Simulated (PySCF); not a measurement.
# SiPH5O2 (SMILES O[SiH2]OP), step by step

Wanted: a structure relaxation (KT3/STO-6G), then a single-point energy (DF-CCSD(T)/pcSseg-1), then attachment energies (EOM-CCSD/STO-6G) of SiPH5O2. 

Program for the calculation: PySCF 2.14.0.

1 further run of the same task is left out (for a faulty analytic Hessian).

### Step 1. Starting point

SiPH5O2 has 9 atoms, charge 0, and is taken as a singlet. As SMILES, `O[SiH2]OP`. All atoms were displaced at random from a relaxed shape. The run starts from this shape.

Bond lengths: O1–Si2 1.604 Å, Si2–O3 1.708 Å, O3–P4 1.518 Å, O1–H5 1.018 Å, Si2–H6 1.391 Å, Si2–H7 1.374 Å, P4–H8 1.456 Å, P4–H9 1.355 Å. Some angles: O1–Si2–O3 112.0°, Si2–O3–P4 128.9°, O1–Si2–H6 111.7°, O1–Si2–H7 103.6°, O3–Si2–H6 101.7°, O3–Si2–H7 109.7°, Si2–O1–H5 122.3°, O3–P4–H8 99.6°, O3–P4–H9 99.8°, H6–Si2–H7 118.5°.

### Step 2. A structure relaxation at KT3/STO-6G (density fitting) (run 1)

The input, run.py:

```python
from pyscf import gto, dft
from pyscf.geomopt.geometric_solver import kernel as optimise

mol = gto.M(
    atom=[
    ('O', (-0.249827, 1.166837, -1.668572)),
    ('Si', (0.809885, 0.581083, -0.616710)),
    ('O', (0.195889, -0.773110, 0.223479)),
    ('P', (-0.956924, -0.841180, 1.208191)),
    ('H', (-1.028424, 1.758465, -1.384423)),
    ('H', (1.049635, 1.474045, 0.422518)),
    ('H', (1.867211, 0.195309, -1.405595)),
    ('H', (-0.280510, -1.477518, 2.329052)),
    ('H', (-1.597000, -1.939390, 0.739939)),
],
    verbose=3,
    max_memory=1860,
    basis='sto-6g',
    charge=0,
)

ks = dft.RKS(mol)
ks.xc = 'kt3'
ks = ks.density_fit()
converged, mol_eq = optimise(ks, maxsteps=100, convergence_set='GAU_TIGHT')
print('converged:', converged)
print(mol_eq.tostring())

ks.reset(mol_eq)
mol = mol_eq
ks.kernel()
e_tot = ks.e_tot
print('E(%s) = %.9f' % ('KT3', e_tot))
```

Command:

```bash
OMP_NUM_THREADS=1 python run.py
```

The log of the run:

```text
convergence_set           GAU_TIGHT
maxiter                   100
----------------------------------------------------------
Custom engine selected.
Bonds will be generated from interatomic distances less than 1.20 times sum of covalent radii
27 internal coordinates being used (instead of 27 Cartesians)
Internal coordinate system (atoms numbered from 1):
Distance 1-2
Distance 1-5
Distance 2-3
Distance 2-6
Distance 2-7
Distance 3-4
Distance 4-8
Distance 4-9
Angle 2-1-5
Angle 1-2-3
Angle 1-2-6
Angle 1-2-7
Angle 3-2-6
Angle 3-2-7
Angle 6-2-7
Angle 2-3-4
Angle 3-4-8
Angle 3-4-9
Angle 8-4-9
Dihedral 5-1-2-3
Dihedral 5-1-2-6
Dihedral 5-1-2-7
Dihedral 1-2-3-4
Dihedral 6-2-3-4
Dihedral 7-2-3-4
Dihedral 2-3-4-8
Dihedral 2-3-4-9
Translation-X 1-9
Translation-Y 1-9
Translation-Z 1-9
Rotation-A 1-9
Rotation-B 1-9
Rotation-C 1-9
> ===== Optimization Info: ====
> Job type: Energy minimization
> Maximum number of optimization cycles: 100
> Initial / maximum trust radius (Angstrom): 0.100 / 0.300
> Convergence Criteria:
> Will converge when all 5 criteria are reached:
>  |Delta-E| < 1.00e-06
>  RMS-Grad  < 1.00e-05
>  Max-Grad  < 1.50e-05
>  RMS-Disp  < 4.00e-05
>  Max-Disp  < 6.00e-05
> === End Optimization Info ===

Geometry optimization cycle 1
Cartesian coordinates (Angstrom)
 Atom        New coordinates             dX        dY        dZ
   O  -0.249827   1.166837  -1.668572    0.000000  0.000000  0.000000
  Si   0.809885   0.581083  -0.616710    0.000000  0.000000  0.000000
   O   0.195889  -0.773110   0.223479   -0.000000  0.000000 -0.000000
[... 5 lines of this table left out ...]
   H  -1.597000  -1.939390   0.739939    0.000000  0.000000  0.000000

WARN: Mole.unit (angstrom) is changed to Bohr

WARN: Even tempered Gaussians are generated as DF auxbasis for  Si O H P

converged SCF energy = -788.344179562243
--------------- DFRKS_Scanner gradients ---------------
         x                y                z
0 O     0.0361481638    -0.0199707911     0.0551003142
1 Si     0.0408127923     0.0284504768    -0.0555434288
2 O    -0.1384421234    -0.0015554603     0.1232296946
[... 5 lines of this table left out ...]
8 H     0.0107953546     0.0420597060     0.0090921705
----------------------------------------------
cycle 1: E = -788.344179562  dE = -788.344  norm(grad) = 0.282807
Step    0 : Gradient = 9.427e-02/1.853e-01 (rms/max) Energy = -788.3441795622
Hessian Eigenvalues: 2.30000e-02 2.30000e-02 2.30000e-02 ... 4.46070e-01 5.04699e-01 7.11156e-01

Geometry optimization cycle 2
Cartesian coordinates (Angstrom)
 Atom        New coordinates             dX        dY        dZ
   O  -0.287445   1.172041  -1.740660   -0.037618  0.005204 -0.072088
  Si   0.772086   0.613392  -0.605815   -0.037799  0.032309  0.010895
   O   0.217695  -0.757213   0.188406    0.021806  0.015897 -0.035073
[... 5 lines of this table left out ...]
   H  -1.547246  -2.055081   0.792759    0.049754 -0.115691  0.052820

WARN: Even tempered Gaussians are generated as DF auxbasis for  Si O H P

converged SCF energy = -788.390041741424
--------------- DFRKS_Scanner gradients ---------------
         x                y                z
0 O     0.0087317605    -0.0043158870     0.0285056698
1 Si    -0.0166284918     0.0061874471    -0.0218756289
2 O    -0.0457105045     0.0087061617     0.0360469536
[... 5 lines of this table left out ...]
8 H     0.0020142887    -0.0101449954     0.0005723882
----------------------------------------------
cycle 2: E = -788.390041741  dE = -0.0458622  norm(grad) = 0.0921845
Step    1 : Displace = 1.046e-01/1.734e-01 (rms/max) Trust = 1.000e-01 (=) Grad = 3.073e-02/5.886e-02 (rms/max) E (change) = -788.3900417414 (-4.586e-02) Quality = 1.088
Hessian Eigenvalues: 2.29762e-02 2.30000e-02 2.30023e-02 ... 4.54566e-01 4.62089e-01 5.97672e-01

Geometry optimization cycle 3
Cartesian coordinates (Angstrom)
 Atom        New coordinates             dX        dY        dZ
   O  -0.318962   1.175329  -1.750777   -0.031518  0.003288 -0.010117
  Si   0.784479   0.591922  -0.612394    0.012393 -0.021469 -0.006579
   O   0.296716  -0.828957   0.133299    0.079022 -0.071744 -0.055107
[... 5 lines of this table left out ...]
   H  -1.633729  -2.013942   0.777761   -0.086483  0.041138 -0.014998

WARN: Even tempered Gaussians are generated as DF auxbasis for  Si O H P

converged SCF energy = -788.398860136078
--------------- DFRKS_Scanner gradients ---------------
         x                y                z
0 O     0.0043635608    -0.0028210687     0.0054873723
1 Si    -0.0124503652    -0.0064362662    -0.0032059972
2 O    -0.0127891082     0.0177217561     0.0066905388
[... 5 lines of this table left out ...]
8 H    -0.0066327984    -0.0058757681    -0.0013219164
----------------------------------------------
cycle 3: E = -788.398860136  dE = -0.00881839  norm(grad) = 0.0381601
Step    2 : Displace = 7.640e-02/1.207e-01 (rms/max) Trust = 1.414e-01 (+) Grad = 1.272e-02/2.286e-02 (rms/max) E (change) = -788.3988601361 (-8.818e-03) Quality = 1.231
Hessian Eigenvalues: 2.29087e-02 2.30016e-02 2.30093e-02 ... 4.29394e-01 4.58299e-01 5.88231e-01

Geometry optimization cycle 4
Cartesian coordinates (Angstrom)
 Atom        New coordinates             dX        dY        dZ
   O  -0.353498   1.163432  -1.727808   -0.034536 -0.011897  0.022969
  Si   0.800609   0.555657  -0.609680    0.016130 -0.036265  0.002714
   O   0.348064  -0.908129   0.111974    0.051348 -0.079172 -0.021325
[... 5 lines of this table left out ...]
   H  -1.617694  -1.928313   0.743888    0.016035  0.085629 -0.033873

WARN: Even tempered Gaussians are generated as DF auxbasis for  Si O H P

converged SCF energy = -788.40127946381
[... 21 lines left out ...]
WARN: Even tempered Gaussians are generated as DF auxbasis for  Si O H P
[... 1 line left out ...]
converged SCF energy = -788.401800674596
[... 21 lines left out ...]
WARN: Even tempered Gaussians are generated as DF auxbasis for  Si O H P
[... 1 line left out ...]
converged SCF energy = -788.401900891619
[... 21 lines left out ...]
WARN: Even tempered Gaussians are generated as DF auxbasis for  Si O H P
[... 1 line left out ...]
converged SCF energy = -788.401928588993
[... 21 lines left out ...]
WARN: Even tempered Gaussians are generated as DF auxbasis for  Si O H P
[... 1 line left out ...]
converged SCF energy = -788.401935348811
[... 21 lines left out ...]
WARN: Even tempered Gaussians are generated as DF auxbasis for  Si O H P
[... 1 line left out ...]
converged SCF energy = -788.401939887514
[... 21 lines left out ...]
WARN: Even tempered Gaussians are generated as DF auxbasis for  Si O H P
[... 1 line left out ...]
converged SCF energy = -788.401940796484
[... 21 lines left out ...]
WARN: Even tempered Gaussians are generated as DF auxbasis for  Si O H P
[... 1 line left out ...]
converged SCF energy = -788.401940928241
[... 21 lines left out ...]
WARN: Even tempered Gaussians are generated as DF auxbasis for  Si O H P
[... 1 line left out ...]
converged SCF energy = -788.401941155849
[... 21 lines left out ...]
WARN: Even tempered Gaussians are generated as DF auxbasis for  Si O H P
[... 1 line left out ...]
converged SCF energy = -788.401941408489
[... 21 lines left out ...]
WARN: Even tempered Gaussians are generated as DF auxbasis for  Si O H P
[... 1 line left out ...]
converged SCF energy = -788.401941605916
[... 21 lines left out ...]
WARN: Even tempered Gaussians are generated as DF auxbasis for  Si O H P
[... 1 line left out ...]
converged SCF energy = -788.401941740487
[... 21 lines left out ...]
WARN: Even tempered Gaussians are generated as DF auxbasis for  Si O H P
[... 1 line left out ...]
converged SCF energy = -788.401941855672
[... 21 lines left out ...]
WARN: Even tempered Gaussians are generated as DF auxbasis for  Si O H P
[... 1 line left out ...]
converged SCF energy = -788.401941893727
[... 21 lines left out ...]
WARN: Even tempered Gaussians are generated as DF auxbasis for  Si O H P
[... 1 line left out ...]
converged SCF energy = -788.401941904244
[... 21 lines left out ...]
WARN: Even tempered Gaussians are generated as DF auxbasis for  Si O H P
[... 1 line left out ...]
converged SCF energy = -788.401941908943
[... 21 lines left out ...]
WARN: Even tempered Gaussians are generated as DF auxbasis for  Si O H P
[... 1 line left out ...]
converged SCF energy = -788.401941911168
[... 21 lines left out ...]
WARN: Even tempered Gaussians are generated as DF auxbasis for  Si O H P
[... 1 line left out ...]
converged SCF energy = -788.401941912679
[... 21 lines left out ...]
WARN: Even tempered Gaussians are generated as DF auxbasis for  Si O H P
[... 1 line left out ...]
converged SCF energy = -788.401941913417
[... 21 lines left out ...]
WARN: Even tempered Gaussians are generated as DF auxbasis for  Si O H P
[... 1 line left out ...]
converged SCF energy = -788.401941912435
[... 21 lines left out ...]
WARN: Even tempered Gaussians are generated as DF auxbasis for  Si O H P
[... 1 line left out ...]
converged SCF energy = -788.401941914522
[... 21 lines left out ...]
WARN: Even tempered Gaussians are generated as DF auxbasis for  Si O H P
[... 1 line left out ...]
converged SCF energy = -788.401941915117
[... 21 lines left out ...]
WARN: Even tempered Gaussians are generated as DF auxbasis for  Si O H P
[... 1 line left out ...]
converged SCF energy = -788.401941915644
[... 21 lines left out ...]
WARN: Even tempered Gaussians are generated as DF auxbasis for  Si O H P
[... 1 line left out ...]
converged SCF energy = -788.401941916389
[... 21 lines left out ...]
WARN: Even tempered Gaussians are generated as DF auxbasis for  Si O H P
[... 1 line left out ...]
converged SCF energy = -788.4019419171
[... 21 lines left out ...]
WARN: Even tempered Gaussians are generated as DF auxbasis for  Si O H P
[... 1 line left out ...]
converged SCF energy = -788.401941917845
[... 12 lines left out ...]
Geometry optimization cycle 30
Cartesian coordinates (Angstrom)
 Atom        New coordinates             dX        dY        dZ
   O  -0.374621   1.175843  -1.674035   -0.000020  0.000056  0.000000
  Si   0.833184   0.600785  -0.613529   -0.000009  0.000064 -0.000007
   O   0.417773  -0.883323   0.131934    0.000009  0.000059 -0.000007
[... 5 lines of this table left out ...]
   H  -1.622727  -1.884275   0.714017    0.000018  0.000040 -0.000006

WARN: Even tempered Gaussians are generated as DF auxbasis for  Si O H P

converged SCF energy = -788.401941918527
--------------- DFRKS_Scanner gradients ---------------
         x                y                z
0 O     0.0000140517    -0.0000017597     0.0000016195
1 Si     0.0000027566    -0.0000180897     0.0000050068
2 O    -0.0000072598    -0.0000161361    -0.0000012629
[... 5 lines of this table left out ...]
8 H    -0.0000042752    -0.0000106810     0.0000042444
----------------------------------------------
cycle 30: E = -788.401941919  dE = -6.81553e-10  norm(grad) = 5.45704e-05
Step   29 : Displace = 3.996e-06/6.132e-06 (rms/max) Trust = 4.000e-06 (=) Grad = 1.819e-05/2.758e-05 (rms/max) E (change) = -788.4019419185 (-6.816e-10) Quality = 0.042
Poor-quality step dominated by net translation/rotation detected; will project out net forces and torques past this point.
Hessian Eigenvalues: 9.56165e-05 3.53687e-03 7.65434e-03 ... 6.85470e-01 9.94072e-01 1.36155e+00

Geometry optimization cycle 31
Cartesian coordinates (Angstrom)
 Atom        New coordinates             dX        dY        dZ
   O  -0.374641   1.175898  -1.674035   -0.000020  0.000056 -0.000000
  Si   0.833175   0.600849  -0.613536   -0.000009  0.000064 -0.000007
   O   0.417781  -0.883264   0.131926    0.000008  0.000059 -0.000007
[... 5 lines of this table left out ...]
   H  -1.622709  -1.884235   0.714011    0.000018  0.000040 -0.000006

WARN: Even tempered Gaussians are generated as DF auxbasis for  Si O H P

converged SCF energy = -788.401941919426
--------------- DFRKS_Scanner gradients ---------------
         x                y                z
0 O     0.0000145192    -0.0000021728     0.0000003182
1 Si     0.0000025065    -0.0000175094     0.0000044920
2 O    -0.0000077938    -0.0000161129    -0.0000005971
[... 5 lines of this table left out ...]
8 H    -0.0000042570    -0.0000105750     0.0000042026
----------------------------------------------
cycle 31: E = -788.401941919  dE = -8.99263e-10  norm(grad) = 5.44197e-05
Step   30 : Displace = 3.997e-06/6.331e-06 (rms/max) Trust = 4.000e-06 (=) Grad = 1.191e-05/2.015e-05 (rms/max) E (change) = -788.4019419194 (-8.993e-10) Quality = 0.055
Hessian Eigenvalues: 2.68750e-03 6.95044e-03 2.31598e-02 ... 9.85907e-01 1.33336e+00 1.37753e+00

Geometry optimization cycle 32
Cartesian coordinates (Angstrom)
 Atom        New coordinates             dX        dY        dZ
   O  -0.374640   1.175896  -1.674033    0.000001 -0.000002  0.000002
  Si   0.833175   0.600846  -0.613535    0.000001 -0.000003  0.000001
   O   0.417779  -0.883265   0.131928   -0.000002 -0.000001  0.000002
[... 5 lines of this table left out ...]
   H  -1.622707  -1.884231   0.714007    0.000001  0.000004 -0.000004

WARN: Even tempered Gaussians are generated as DF auxbasis for  Si O H P

converged SCF energy = -788.401941920041
--------------- DFRKS_Scanner gradients ---------------
         x                y                z
0 O     0.0000155336    -0.0000026517    -0.0000004871
1 Si     0.0000025137    -0.0000183905     0.0000046337
2 O    -0.0000079586    -0.0000168625    -0.0000001386
[... 5 lines of this table left out ...]
8 H    -0.0000037993    -0.0000110747     0.0000038913
----------------------------------------------
cycle 32: E = -788.40194192  dE = -6.15273e-10  norm(grad) = 5.4486e-05
Step   31 : Displace = 4.027e-06/5.752e-06 (rms/max) Trust = 4.000e-06 (=) Grad = 1.108e-05/1.798e-05 (rms/max) E (change) = -788.4019419200 (-6.153e-10) Quality = 1.191
Hessian Eigenvalues: 2.72254e-03 6.86672e-03 2.24587e-02 ... 9.72662e-01 1.19159e+00 1.33588e+00

Geometry optimization cycle 33
Cartesian coordinates (Angstrom)
 Atom        New coordinates             dX        dY        dZ
   O  -0.374639   1.175893  -1.674031    0.000002 -0.000003  0.000003
  Si   0.833176   0.600841  -0.613533    0.000001 -0.000005  0.000002
   O   0.417776  -0.883266   0.131931   -0.000003 -0.000001  0.000003
[... 5 lines of this table left out ...]
   H  -1.622706  -1.884225   0.714002    0.000001  0.000006 -0.000005

WARN: Even tempered Gaussians are generated as DF auxbasis for  Si O H P

converged SCF energy = -788.401941919896
--------------- DFRKS_Scanner gradients ---------------
         x                y                z
0 O     0.0000170013    -0.0000038150     0.0000000290
1 Si     0.0000030549    -0.0000187957     0.0000034032
2 O    -0.0000099284    -0.0000155975     0.0000016267
[... 5 lines of this table left out ...]
8 H    -0.0000026804    -0.0000106288     0.0000036159
----------------------------------------------
cycle 33: E = -788.40194192  dE = 1.44951e-10  norm(grad) = 5.47088e-05
Step   32 : Displace = 5.710e-06/7.755e-06 (rms/max) Trust = 5.657e-06 (+) Grad = 1.067e-05/1.766e-05 (rms/max) E (change) = -788.4019419199 (+1.450e-10) Quality = -0.210
Hessian Eigenvalues: 2.63434e-03 6.91953e-03 2.21975e-02 ... 9.98610e-01 1.17273e+00 1.50276e+00

Geometry optimization cycle 34
Cartesian coordinates (Angstrom)
 Atom        New coordinates             dX        dY        dZ
   O  -0.374638   1.175891  -1.674029    0.000001 -0.000002  0.000002
  Si   0.833177   0.600837  -0.613531    0.000001 -0.000004  0.000001
   O   0.417775  -0.883269   0.131933   -0.000001 -0.000003  0.000002
[... 5 lines of this table left out ...]
   H  -1.622706  -1.884220   0.713998    0.000000  0.000005 -0.000004

WARN: Even tempered Gaussians are generated as DF auxbasis for  Si O H P

converged SCF energy = -788.40194192154
--------------- DFRKS_Scanner gradients ---------------
         x                y                z
0 O     0.0000175904    -0.0000036385    -0.0000012412
1 Si     0.0000031944    -0.0000209570     0.0000046736
2 O    -0.0000087438    -0.0000176826     0.0000009871
[... 5 lines of this table left out ...]
8 H    -0.0000026023    -0.0000120811     0.0000032280
----------------------------------------------
cycle 34: E = -788.401941922  dE = -1.6438e-09  norm(grad) = 5.53666e-05
Step   33 : Displace = 4.240e-06/5.617e-06 (rms/max) Trust = 4.000e-06 (-) Grad = 9.302e-06/1.450e-05 (rms/max) E (change) = -788.4019419215 (-1.644e-09) Quality = 3.282
Hessian Eigenvalues: 2.63434e-03 6.91953e-03 2.21975e-02 ... 9.98610e-01 1.17273e+00 1.50276e+00
Converged! =D

converged: True
O          -0.37463772        1.17589051       -1.67402900
Si          0.83317719        0.60083733       -0.61353136
O           0.41777516       -0.88326868        0.13193294
[... 5 lines of this table left out ...]
H          -1.62270572       -1.88422000        0.71399811

WARN: Even tempered Gaussians are generated as DF auxbasis for  Si O H P

converged SCF energy = -788.401941921515
E(KT3) = -788.401941922
```

Run time: 6 min. Hardware: 1 thread of Intel Xeon at 2.50GHz (Skylake/Cascade Lake), shared host; peak memory 0.41 GiB.

Steps, from the record of the run:

| step | energy from the first frame kept (eV) | largest force (eV/Å) |
| --- | --- | --- |
| 0 | 0.0000 | 9.5310 |
| 2 | -1.4879 | 1.1757 |
| 4 | -1.5680 | 0.3025 |
| 6 | -1.5714 | 0.0327 |
| 8 | -1.5717 | 0.0346 |
| 10 | -1.5718 | 0.0095 |
| 12 | -1.5718 | 0.0111 |
| 14 | -1.5718 | 0.0103 |
| 16 | -1.5718 | 0.0027 |
| 18 | -1.5718 | 0.0014 |
| 20 | -1.5718 | 0.0014 |
| 22 | -1.5718 | 0.0014 |
| 24 | -1.5718 | 0.0014 |
| 26 | -1.5718 | 0.0014 |
| 28 | -1.5718 | 0.0014 |
| 30 | -1.5718 | 0.0014 |
| 32 | -1.5718 | 0.0014 |
| 33 | -1.5718 | 0.0013 |

After the run. Bond lengths: O1–Si2 1.707 Å, Si2–O3 1.712 Å, O3–P4 1.750 Å, O1–H5 1.022 Å, Si2–H6 1.456 Å, Si2–H7 1.440 Å, P4–H8 1.419 Å, P4–H9 1.418 Å. Some angles: O1–Si2–O3 113.0°, Si2–O3–P4 110.2°, O1–Si2–H6 110.6°, O1–Si2–H7 106.1°, O3–Si2–H6 110.7°, O3–Si2–H7 105.0°, Si2–O1–H5 103.1°, O3–P4–H8 95.3°, O3–P4–H9 95.0°, H6–Si2–H7 111.3°.

### Step 3. A single-point energy at DF-CCSD(T)/pcSseg-1 (density fitting) (run 3)

The input, run.py:

```python
# O[SiH2]OP
from pyscf import gto, cc
from pyscf import df

system = gto.M(
    atom='''
O   -0.374638   1.175891  -1.674029
Si   0.833177   0.600837  -0.613531
O    0.417775  -0.883269   0.131933
P   -1.001945  -0.680394   1.134295
H   -1.076577   1.560558  -1.038367
H    1.155741   1.606843   0.388285
H    1.976393   0.297268  -1.435648
H   -0.455977  -1.334110   2.269704
H   -1.622706  -1.884220   0.713998
''',
    verbose=3,
    max_memory=1860,
    basis='pcsseg-1',
)

calc0 = system.RHF()
calc0 = calc0.density_fit(auxbasis=df.aug_etb(system, beta=2.0))
calc0.kernel()

mycc = cc.CCSD(calc0, frozen=12).density_fit()
mycc.kernel()
e_t = mycc.ccsd_t()
e_final = mycc.e_tot + e_t
print('Final energy', e_final)
```

Command:

```bash
OMP_NUM_THREADS=1 python run.py
```

The log of the run:

```text
converged SCF energy = -782.311771111644

WARN: Even tempered Gaussians are generated as DF auxbasis for  Si O P H

E(RCCSD) = -782.9650986091691  E_corr = -0.6533274975249819
RCCSD(T) correction = -0.0187636583266131
Final energy -782.9838622674957
```

Run time: 4.8 min. Hardware: 1 thread of Intel Xeon at 2.50GHz (Skylake/Cascade Lake), shared host; peak memory 0.6 GiB.

### Step 4. Attachment energies at EOM-CCSD/STO-6G (root kind ea) (run 4)

The input, geometry.xyz:

```xyz
9
H5O2PSi
O     -0.374638     1.175891    -1.674029
Si     0.833177     0.600837    -0.613531
O      0.417775    -0.883269     0.131933
P     -1.001945    -0.680394     1.134295
H     -1.076577     1.560558    -1.038367
H      1.155741     1.606843     0.388285
H      1.976393     0.297268    -1.435648
H     -0.455977    -1.334110     2.269704
H     -1.622706    -1.884220     0.713998
```

The input, input.py:

```python
import numpy
from pyscf import gto, scf, cc

system = gto.M(
    atom='geometry.xyz',
    verbose=3,
    charge=0,
    max_memory=1860,
    basis='sto-6g',
)

mf = scf.RHF(system)
mf.kernel()

mycc = cc.CCSD(mf, frozen=12)
mycc.kernel()
etot = mycc.e_tot
print('E(%s) = %.9f' % ('EOM-CCSD', etot))

e, vec = mycc.eaccsd(nroots=4)
roots = numpy.atleast_1d(e) * 27.211386
print('EOM-EA-CCSD roots (eV)')
for i, w in enumerate(roots, 1):
    print('%3d %10.4f' % (i, w))
```

Command:

```bash
OMP_NUM_THREADS=1 python input.py
```

The log of the run:

```text
converged SCF energy = -779.475037534016
E(CCSD) = -779.6798446690007  E_corr = -0.2048071349846439
E(EOM-CCSD) = -779.679844669
EOM-EA-CCSD roots (eV)
  1     9.6200
  2    11.9360
  3    12.0412
  4    13.3044
```

Wall time 5.4 s (1 thread of Intel Xeon at 2.50GHz (Skylake/Cascade Lake), shared host); peak memory 0.11 GiB.

(Part 1 of 2 ends here.)
